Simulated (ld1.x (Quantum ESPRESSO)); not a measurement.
**Pseudopotential generation for tungsten: ultrasoft, LDA (PW92)**

Aim: build the potential from the settings below, then test how well it stands in for the atom: other configurations, scattering, ghost states and the plane-wave cutoff that it needs.

Method: ld1.x (Quantum ESPRESSO) 7.5, LDA (PW92), scalar-relativistic.

### 1 The atom and the settings

Typed settings, in words:

| Item | Value |
| --- | --- |
| element | tungsten (W, Z = 74) |
| type | ultrasoft |
| frozen core | [Kr] 4d10 4f14 |
| valence charge | 14 |
| reference configuration | 5s2 5p6 5d4 6s2 6p0 |
| partial waves | 5s (bound): rcut 1.40, rcutus 1.55 bohr; 6s (bound): rcut 1.40, rcutus 1.55 bohr; 5p (bound): rcut 1.95, rcutus 2.45 bohr; 6p (bound, empty): rcut 1.95, rcutus 2.45 bohr; 5d (bound): rcut 2.00, rcutus 2.45 bohr; 5d channel at 4.85 Ry: rcut 2.00, rcutus 2.45 bohr |
| local potential | all-electron potential smoothed inside 1.90 bohr (lloc = -1) |
| core correction | not asked for |
| augmentation charge | PSQ, inside the norm-conserving radii |

The outer shells as boxes (Hund's rule for the drawing; the calculation is spin-unpolarised):

```
[Kr] core
4d [↑↓][↑↓][↑↓][↑↓][↑↓]
4f [↑↓][↑↓][↑↓][↑↓][↑↓][↑↓][↑↓]
5s [↑↓]
5p [↑↓][↑↓][↑↓]
5d [↑ ][↑ ][↑ ][↑ ][  ]
6s [↑↓]
6p [  ][  ][  ]
```

The nodes and maxima of the atom's own shells, from an earlier all-electron run, set the scale for the radii.

All-electron outer shells of the reference configuration (LDA (PW92), scalar-relativistic, ld1.x):

```
shell  level (eV)  outermost node (bohr)  outermost maximum (bohr)
   4d     -238.25                   0.22                      0.45
   5s      -79.30                   0.53                      0.96
   5p      -43.39                   0.57                      1.09
   4f      -33.46                      –                      0.43
   6s       -5.90                   1.28                      2.64
   5d       -4.68                   0.63                      1.50
   6p       -1.46                   1.54                      3.75
```

### 2 The generation run

File W.in:

```
 &input
   title='W', zed=74., rel=1, dft='PW', iswitch=3,
   config='[Xe] 4f14 5d4 6s2 6p0',
   nld=3, rlderiv=2.65, eminld=-8.0, emaxld=5.0, deld=0.04
 /
 &inputp
   pseudotype=3, tm=.true., lloc=-1, rcloc=1.90,
   nlcc=.false.,
   which_augfun='PSQ', rmatch_augfun_nc=.true.,
   file_pseudopw='W.UPF', file_wfcaegen='ae.wfc', file_wfcncgen='nc.wfc', file_beta='beta', file_chi='chi', file_wfcusgen='us.wfc'
 /
6
5S  1  0   2.00   0.00  1.40  1.55  0.0
6S  2  0   2.00   0.00  1.40  1.55  0.0
5P  2  1   6.00   0.00  1.95  2.45  0.0
6P  3  1   0.00   0.00  1.95  2.45  0.0
5D  3  2   4.00   0.00  2.00  2.45  0.0
5D  3  2   0.00   4.85  2.00  2.45  0.0
 &test
   configts(1)='5s2 5p6 5d4 6s2 6p0'
 /
```

Launch:

```
$ ld1.x < W.in > W.out
```

What the program wrote to W.out (without the banner and most projector matrices):

```text
     Program LD1 v.7.5
     --------------------------- All-electron run ----------------------------

     W
     scalar relativistic calculation

     atomic number is 74.00
     dft =PW   lsd =0 sic =0 latt =0  beta=0.20 tr2=1.0E-14
     Exchange-correlation= PW
                           (   1   4   0   0   0   0   0)
     mesh =1273 r(mesh) =  99.08072 a.u. xmin = -7.00 dx = 0.01250
     1 Ry =  13.60569312 eV, c = 137.03599908

     n l     nl                  e(Ry)          e(Ha)          e(eV)
     1 0     1S 1( 2.00)     -5103.7240     -2551.8620    -69439.7028
     2 0     2S 1( 2.00)      -880.9785      -440.4892    -11986.3226
     2 1     2P 1( 6.00)      -770.7235      -385.3618    -10486.2276
     3 0     3S 1( 2.00)      -202.8579      -101.4290     -2760.0225
     3 1     3P 1( 6.00)      -170.2140       -85.1070     -2315.8792
     4 0     4S 1( 2.00)       -41.7991       -20.8996      -568.7063
     4 1     4P 1( 6.00)       -31.0871       -15.5435      -422.9614
     3 2     3D 1(10.00)      -132.6099       -66.3050     -1804.2500
     5 0     5S 1( 2.00)        -5.8283        -2.9142       -79.2981
     5 1     5P 1( 6.00)        -3.1888        -1.5944       -43.3859
     4 2     4D 1(10.00)       -17.5113        -8.7557      -238.2538
     4 3     4F 1(14.00)        -2.4594        -1.2297       -33.4614
     5 2     5D 1( 4.00)        -0.3439        -0.1720        -4.6793
     6 0     6S 1( 2.00)        -0.4339        -0.2169        -5.9032
     6 1     6P 1( 0.00)        -0.1075        -0.0538        -1.4629

     final scf error:  9.5E-15 reached in  31 iterations

     Etot =  -32266.189607 Ry,  -16133.094803 Ha, -439003.874037 eV

     Ekin =   35550.584431 Ry,   17775.292216 Ha,  483690.342117 eV
     Encl =  -79801.972058 Ry,  -39900.986029 Ha,-1085761.142435 eV
     Eh   =   12611.759538 Ry,    6305.879769 Ha,  171591.730010 eV
     Exc  =    -626.561517 Ry,    -313.280759 Ha,   -8524.803730 eV

     normalization and overlap integrals

     s(1S/1S) =  1.000000  <r> =   0.0184  <r2> =    0.0005  r(max) =   0.0115
     s(2S/2S) =  1.000000  <r> =   0.0776  <r2> =    0.0071  r(max) =   0.0661
     s(2P/2P) =  1.000000  <r> =   0.0695  <r2> =    0.0059  r(max) =   0.0541
     s(3S/3S) =  1.000000  <r> =   0.2012  <r2> =    0.0463  r(max) =   0.1865
     s(3P/3P) =  1.000000  <r> =   0.2014  <r2> =    0.0470  r(max) =   0.1842
     s(4S/4S) =  1.000000  <r> =   0.4498  <r2> =    0.2284  r(max) =   0.4204
     s(4P/4P) =  1.000000  <r> =   0.4783  <r2> =    0.2603  r(max) =   0.4419
     s(3D/3D) =  1.000000  <r> =   0.1824  <r2> =    0.0390  r(max) =   0.1490
     s(5S/5S) =  1.000000  <r> =   1.0662  <r2> =    1.2782  r(max) =   0.9593
     s(5P/5P) =  1.000000  <r> =   1.2492  <r2> =    1.7719  r(max) =   1.0870
     s(4D/4D) =  1.000000  <r> =   0.5116  <r2> =    0.3034  r(max) =   0.4531
     s(4F/4F) =  1.000000  <r> =   0.6078  <r2> =    0.4644  r(max) =   0.4257
     s(5D/5D) =  1.000000  <r> =   2.0692  <r2> =    5.2456  r(max) =   1.5045
     s(6S/6S) =  1.000000  <r> =   3.1581  <r2> =   11.3922  r(max) =   2.6404
     s(6P/6P) =  1.000000  <r> =   4.7126  <r2> =   26.0015  r(max) =   3.7469

     ------------------------ End of All-electron run ------------------------

     --------------------- Generating US pseudopotential ---------------------

      Generating local potential from pseudized AE potential:
      Matching radius rcloc =   1.9000

      Local pseudo, rcloc= 1.908 Estimated cut-off energy=     6.89 Ry
      Wfc-us  5S rcutus= 1.562  Estimated cut-off energy=    22.11 Ry
      Wfc-us  6S rcutus= 1.562  Estimated cut-off energy=    43.18 Ry
      Wfc-us  5P rcutus= 2.450  Estimated cut-off energy=    14.81 Ry
      Wfc-us  6P rcutus= 2.450  Estimated cut-off energy=    27.74 Ry
      Wfc-us  5D rcutus= 2.450  Estimated cut-off energy=    19.33 Ry
      Wfc-us  5D rcutus= 2.450  Estimated cut-off energy=    20.29 Ry

     Q pseudized with Bessel functions
     Expected ecutrho=     182.2098 due to l1=  0   l2=  2

     ------------------- End of pseudopotential generation -------------------

     [... the all-electron block is printed once more ...]


     Computing logarithmic derivative in   2.65702
     Computing logarithmic derivative in   2.65702
     Computing the partial wave expansion
     R is outside the sphere for l=    0 j= 0.00
     R is outside the sphere for l=    0 j= 0.00
     R is outside the sphere for l=    1 j= 0.00
     R is outside the sphere for l=    1 j= 0.00
     R is outside the sphere for l=    2 j= 0.00
     R is outside the sphere for l=    2 j= 0.00

     ---------------------- Testing the pseudopotential ----------------------

     W
     scalar relativistic calculation

     atomic number is 74.00   valence charge is 14.00
     dft =PW   lsd =0 sic =0 latt =0  beta=0.20 tr2=1.0E-14
     mesh =1273 r(mesh) =  99.08072 xmin = -7.00 dx = 0.01250

     n l     nl             e AE (Ry)        e PS (Ry)    De AE-PS (Ry)
     1 0     5S   1( 2.00)       -5.82830       -5.82822       -0.00008
     2 1     5P   1( 6.00)       -3.18880       -3.18873       -0.00007
     3 2     5D   1( 4.00)       -0.34392       -0.34388       -0.00004
     2 0     6S   1( 2.00)       -0.43387       -0.43386       -0.00001
     3 1     6P   1( 0.00)       -0.10752       -0.10752       -0.00001

     eps = 3.8E-15  iter =  8

     Etot =  -32266.189607 Ry,  -16133.094803 Ha, -439003.874037 eV
     Etotps =  -136.930197 Ry,     -68.465099 Ha,   -1863.030246 eV

     Ekin =      28.498199 Ry,      14.249099 Ha,     387.737747 eV
     Encl =    -269.858075 Ry,    -134.929038 Ha,   -3671.606158 eV
     Ehrt =     108.368546 Ry,      54.184273 Ha,    1474.429184 eV
     Ecxc =     -14.387641 Ry,      -7.193821 Ha,    -195.753830 eV
     Epseu=      10.448774 Ry,       5.224387 Ha,     142.162810 eV

     ---------------------- End of pseudopotential test ----------------------
```

It took 2.1 s on 1 thread of Neoverse-V1, shared host. (Generation and the later configuration tests together.)

All-electron and pseudo partial waves u(r) = r·R(r), from the program's wave files:

```
r (bohr)    6s AE    6s PS
   0.123  -0.1067  -0.1710
   0.245   0.0490  -0.3197
   0.368   0.1861  -0.4312
   0.490   0.0458  -0.4931
   0.613  -0.1495  -0.5033
   0.735  -0.2717  -0.4661
   0.858  -0.3011  -0.3905
   0.980  -0.2567  -0.2894
   1.103  -0.1658  -0.1730
   1.225  -0.0530  -0.0524
   1.348   0.0665   0.0676
   1.470   0.1803   0.1805
   1.593   0.2841   0.2841
   1.715   0.3732   0.3732
   1.838   0.4484   0.4484
   1.960   0.5085   0.5085
   2.083   0.5557   0.5557
   2.205   0.5903   0.5903
   2.328   0.6147   0.6147
   2.450   0.6296   0.6296
   2.573   0.6367   0.6367
   2.695   0.6371   0.6371
   2.818   0.6320   0.6320
   2.940   0.6225   0.6225
   3.063   0.6092   0.6092
   3.185   0.5932   0.5932
```

### 3 Configuration tests

File W.test.in:

```
 &input
   title='W', zed=74., rel=1, dft='PW', iswitch=2,
   config='[Xe] 4f14 5d4 6s2 6p0'
 /
 &test
   file_pseudo='W.UPF', nconf=10,
   configts(1)='5s2 5p6 5d4 6s2 6p0',
   configts(2)='5s2 5p6 5d4 6s1 6p0',
   configts(3)='5s2 5p6 5d4 6s0 6p0',
   configts(4)='5s2 5p6 5d3 6s0 6p0',
   configts(5)='5s1 5p6 5d4 6s2 6p0',
   configts(6)='5s2 5p6 5d4 6s1 6p1',
   configts(7)='5s2 5p6 5d4 6s0 6p2',
   configts(8)='5s2 5p6 5d2 6s0 6p0',
   configts(9)='5s2 5p6 5d4 6s2 6p0', lsdts(9)=1,
   configts(10)='5s2 5p6 5d4 6s1 6p0', lsdts(10)=1
 /
```

Launch:

```
$ ld1.x < W.test.in > W.test.out
```

W.test.out, the pseudopotential blocks, each with the warnings that came before it:

```text
     ---------------------- Testing the pseudopotential ----------------------

     W
     scalar relativistic calculation

     atomic number is 74.00   valence charge is 14.00
     dft =PW   lsd =0 sic =0 latt =0  beta=0.20 tr2=1.0E-14
     mesh =1273 r(mesh) =  99.08072 xmin = -7.00 dx = 0.01250

     n l     nl             e AE (Ry)        e PS (Ry)    De AE-PS (Ry)
     1 0     5S   1( 2.00)       -5.82830       -5.82822       -0.00008
     2 1     5P   1( 6.00)       -3.18880       -3.18873       -0.00007
     3 2     5D   1( 4.00)       -0.34392       -0.34388       -0.00004
     2 0     6S   1( 2.00)       -0.43387       -0.43386       -0.00001
     3 1     6P   1( 0.00)       -0.10752       -0.10752       -0.00001

     eps = 3.9E-15  iter =  8

     Etot =  -32266.189607 Ry,  -16133.094803 Ha, -439003.874037 eV
     Etotps =  -136.930197 Ry,     -68.465099 Ha,   -1863.030246 eV

     Ekin =      28.498199 Ry,      14.249099 Ha,     387.737747 eV
     Encl =    -269.858075 Ry,    -134.929038 Ha,   -3671.606158 eV
     Ehrt =     108.368546 Ry,      54.184273 Ha,    1474.429185 eV
     Ecxc =     -14.387641 Ry,      -7.193821 Ha,    -195.753830 eV
     Epseu=      10.448774 Ry,       5.224387 Ha,     142.162810 eV

     ---------------------- End of pseudopotential test ----------------------

     ---------------------- Testing the pseudopotential ----------------------

     W
     [...]
     n l     nl             e AE (Ry)        e PS (Ry)    De AE-PS (Ry)
     1 0     5S   1( 2.00)       -6.38470       -6.38632        0.00162
     2 1     5P   1( 6.00)       -3.74601       -3.74762        0.00161
     3 2     5D   1( 4.00)       -0.88164       -0.88132       -0.00032
     2 0     6S   1( 1.00)       -0.91714       -0.91709       -0.00005
     3 1     6P   1( 0.00)       -0.51389       -0.51319       -0.00070

     eps = 6.7E-15  iter = 11

     Etot =  -32265.518907 Ry,  -16132.759454 Ha, -438994.748703 eV
     Etotps =  -136.259300 Ry,     -68.129650 Ha,   -1853.902216 eV
     dEtot_ae =       0.670700 Ry
     dEtot_ps =       0.670898 Ry,   Delta E=      -0.000198 Ry

     [...]
     ---------------------- End of pseudopotential test ----------------------

     ---------------------- Testing the pseudopotential ----------------------

     W
     [...]
     n l     nl             e AE (Ry)        e PS (Ry)    De AE-PS (Ry)
     1 0     5S   1( 2.00)       -7.01958       -7.02636        0.00678  !
     2 1     5P   1( 6.00)       -4.37973       -4.38606        0.00633  !
     3 2     5D   1( 4.00)       -1.48444       -1.48423       -0.00021
     2 0     6S   1( 0.00)       -1.44326       -1.44323       -0.00003
     3 1     6P   1( 0.00)       -0.96766       -0.96656       -0.00110

     eps = 1.3E-16  iter = 14

     Etot =  -32264.341576 Ry,  -16132.170788 Ha, -438978.730305 eV
     Etotps =  -135.081645 Ry,     -67.540822 Ha,   -1837.879407 eV
     dEtot_ae =       1.848030 Ry
     dEtot_ps =       1.848553 Ry,   Delta E=      -0.000522 Ry

     [...]
     ---------------------- End of pseudopotential test ----------------------

     Warning: n=2, l=1 expected 0 nodes, found 1
     ---------------------- Testing the pseudopotential ----------------------

     W
     [...]
     n l     nl             e AE (Ry)        e PS (Ry)    De AE-PS (Ry)
     1 0     5S   1( 2.00)       -7.96058       -7.99233        0.03175  !
     2 1     5P   1( 6.00)       -5.30081       -5.32805        0.02724  !
     3 2     5D   1( 3.00)       -2.31060       -2.31820        0.00760  !
     2 0     6S   1( 0.00)       -2.10579       -2.10812        0.00233
     3 1     6P   1( 0.00)       -1.53860       -1.54862        0.01002  !

     eps = 6.9E-15  iter =  9

     Etot =  -32262.452289 Ry,  -16131.226144 Ha, -438953.025236 eV
     Etotps =  -133.189182 Ry,     -66.594591 Ha,   -1812.131138 eV
     dEtot_ae =       3.737318 Ry
     dEtot_ps =       3.741015 Ry,   Delta E=      -0.003697 Ry

     [...]
     ---------------------- End of pseudopotential test ----------------------

     ---------------------- Testing the pseudopotential ----------------------

     W
     [...]
     n l     nl             e AE (Ry)        e PS (Ry)    De AE-PS (Ry)
     1 0     5S   1( 1.00)       -6.80826       -6.93569        0.12743  !
     2 1     5P   1( 6.00)       -4.11524       -4.22242        0.10718  !
     3 2     5D   1( 4.00)       -1.10533       -1.12256        0.01723  !
     2 0     6S   1( 2.00)       -1.00944       -1.01451        0.00507  !
     3 1     6P   1( 0.00)       -0.56551       -0.52463       -0.04088  !

     eps = 7.3E-15  iter = 32

     Etot =  -32259.890706 Ry,  -16129.945353 Ha, -438918.173130 eV
     Etotps =  -130.571588 Ry,     -65.285794 Ha,   -1776.516959 eV
     dEtot_ae =       6.298900 Ry
     dEtot_ps =       6.358609 Ry,   Delta E=      -0.059709 Ry

     [...]
     ---------------------- End of pseudopotential test ----------------------

     ---------------------- Testing the pseudopotential ----------------------

     W
     [...]
     n l     nl             e AE (Ry)        e PS (Ry)    De AE-PS (Ry)
     1 0     5S   1( 2.00)       -5.94640       -5.98301        0.03661  !
     2 1     5P   1( 6.00)       -3.30677       -3.33772        0.03095  !
     3 2     5D   1( 4.00)       -0.44864       -0.45372        0.00508  !
     2 0     6S   1( 1.00)       -0.51228       -0.51714        0.00486
     3 1     6P   1( 1.00)       -0.16546       -0.16049       -0.00497

     eps = 9.2E-15  iter = 28

     Etot =  -32265.853634 Ry,  -16132.926817 Ha, -438999.302891 eV
     Etotps =  -136.589206 Ry,     -68.294603 Ha,   -1858.390827 eV
     dEtot_ae =       0.335973 Ry
     dEtot_ps =       0.340991 Ry,   Delta E=      -0.005018 Ry

     [...]
     ---------------------- End of pseudopotential test ----------------------
```

4 tests gave no usable energy difference (5s2 5p6 5d4 6s0 6p2; 5s2 5p6 5d2 6s0 6p0); the test run stopped with "negative rho".

Energies count from the reference configuration 5s2 5p6 5d4 6s2 6p0; the error is all-electron less pseudo. A star marks tests that logged a warning.

```csv
valence configuration,charge,ΔE all-electron (eV),error AE − PS (meV)
5s2 5p6 5d4 6s1 6p0,+1,9.125,-2.7
5s2 5p6 5d4 6s0 6p0,+2,25.144,-7.1
5s2 5p6 5d3 6s0 6p0 *,+3,50.849,-50
5s1 5p6 5d4 6s2 6p0,+1,85.701,-812
5s2 5p6 5d4 6s1 6p1,0,4.571,-68
```

### 4 Does it scatter like the atom?

Taken from the files of the generation run. The phase is arctan(r·u′/u) with u = r·R, unwrapped, with energies in Ry. A pole is an energy at which the radial function vanishes at the test radius. The pseudo phase is shifted by a multiple of π to meet the all-electron one at the reference energy. Levels narrower than the energy grid can be missing from the poles. Left out: s, p, where the overlap operator is not positive , so their phases aren't trusted. The last column is the largest difference on the grid between −1 and +1 Ry.

| channel | radius (bohr) | reference (Ry) | poles AE | poles PS | window around the reference with phases within 0.05 rad (Ry) | largest difference near zero (rad) |
| --- | --- | --- | --- | --- | --- | --- |
| d | 2.66 | -0.34 | 0.26 | 0.25 | below 2.7 | 0.004 |

Phases (rad) along the scan:

```
E (Ry)    d AE    d PS
 -8.00   1.436   1.436
 -7.52   1.432   1.431
 -7.04   1.427   1.427
 -6.56   1.421   1.421
 -6.08   1.415   1.415
 -5.60   1.409   1.408
 -5.12   1.401   1.400
 -4.64   1.391   1.391
 -4.16   1.380   1.379
 -3.68   1.367   1.366
 -3.20   1.349   1.348
 -2.72   1.327   1.325
 -2.24   1.294   1.293
 -1.76   1.242   1.240
 -1.28   1.137   1.134
 -0.80   0.775   0.771
 -0.32  -1.000  -1.000
  0.16  -1.532  -1.534
  0.64  -1.679  -1.682
  1.12  -1.775  -1.780
  1.60  -1.880  -1.889
  2.08  -2.046  -2.062
  2.56  -2.421  -2.458
  3.04  -3.361  -3.410
  3.52  -4.114  -4.126
  4.00  -4.389  -4.391
  4.48  -4.514  -4.515
  4.96  -4.587  -4.587
```

### 5 Cutoff and ghost test in a Bessel basis

A separate test, outside the generator: the pseudo-atom's Hamiltonian at the reference potential is diagonalised in spherical Bessel functions j_l(qr) that vanish at 20 bohr, with q² up to the cutoff.

No cutoffs are read. The overlap operator is not positive in s, p (lowest eigenvalue -1.178), so the test is not defined there. The ghost test is not conclusive.

### 6 Outcome

| quantity | value |
| --- | --- |
| cutoffs | not determined |
| bound ghosts | not determined |
| largest test error (AE − PS) | -812 meV, for 5s1 5p6 5d4 6s2 6p0 (4 tests unsolved) |
| largest phase difference near zero energy, channels read | 0.004 rad |
| lowest eigenvalue of the overlap (Bessel basis) | -1.178 (p) |
| density cutoff estimated by the generator | 182 Ry |

What this shows: The overlap operator is not positive definite in s, p, so a plane-wave run would break down once the basis is large enough. The worst unpolarised test, 5s1 5p6 5d4 6s2 6p0, is off by 812 meV on 85.7 eV; by total energies transferability rates as poor. That test lies far up in energy; among those under 40 eV, nearer to bonding, the largest error is 68 meV. The test run broke off, so the later configurations were never tried; the verdict rests on few tests. No cutoffs are read. Ghosts could not be judged. Near zero energy the phases of the channels with partial waves that could be evaluated agree within 0.004 rad. Note that the frozen 4f shell (-33 eV) lies no deeper than the valence 5s shell (-79 eV).
